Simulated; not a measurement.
# LiYSe2: shifting one sublattice

Method: DFT LDA, scalar-relativistic, plane waves, PAW.

## (1) The structure to begin with

Symmetry: R-3m, No. 166, trigonal system. Conventional cell: a = 4.059 Å, b = 4.059 Å, c = 19.362 Å, α = 90.00°, β = 90.00°, γ = 120.00°. Li (site symmetry -3m) is surrounded by 6 Se at 2.83 Å. Y (site symmetry -3m) is surrounded by 6 Se at 2.86 Å. Se (site symmetry 3m) has 3 Li at 2.83 Å and 3 Y at 2.86 Å as nearest neighbours.

As a file:

```cif
data_structure
_symmetry_space_group_name_H-M 'R-3m:H'
_symmetry_Int_Tables_number 166
_cell_length_a 4.0593
_cell_length_b 4.0593
_cell_length_c 19.3617
_cell_angle_alpha 90.000
_cell_angle_beta 90.000
_cell_angle_gamma 120.000
_cell_volume 276.30
loop_
_atom_site_label
_atom_site_type_symbol
_atom_site_symmetry_multiplicity
_atom_site_Wyckoff_symbol
_atom_site_fract_x
_atom_site_fract_y
_atom_site_fract_z
_atom_site_occupancy
Li1 Li 3 b 0.33333 0.66667 0.16667 1
Y1 Y 3 a 0.00000 0.00000 0.00000 1
Se1 Se 6 c 0.66667 0.33333 0.08442 1
```

The structure comes from the Materials Project (structure only). Such an entry need not be the stable form.

## (2) A first look on a coarse mesh

Contents of input.yaml:

```yaml
crystal:
  lattice:
    - [2.0296576879, 1.1718234125, 6.4539104971]
    - [-2.0296576879, 1.1718234125, 6.4539104971]
    - [0.0, -2.3436468249, 6.4539104971]
  atoms:
    - { symbol: Li, position: [0.5, 0.5, 0.5] }
    - { symbol: "Y", position: [0.0, 0.0, 0.0] }
    - { symbol: Se, position: [0.75108228, 0.75108228, 0.75108228] }
    - { symbol: Se, position: [0.24891772, 0.24891772, 0.24891772] }
basis:
  ecutwfc: 420
kpoints:
  mp_grid: { grid: [6, 6, 6] }
hamiltonian:
  xc: lda
scf:
  occupations: { method: gaussian, width: 0.1 }
output:
  forces: true
  stress: true
  eigenvalues: true
```

**Question.** How long does this run take on 1 thread of an Arm CPU, shared host, and how much memory does it need?

About 3.5 s, with a peak of 0.37 GiB.
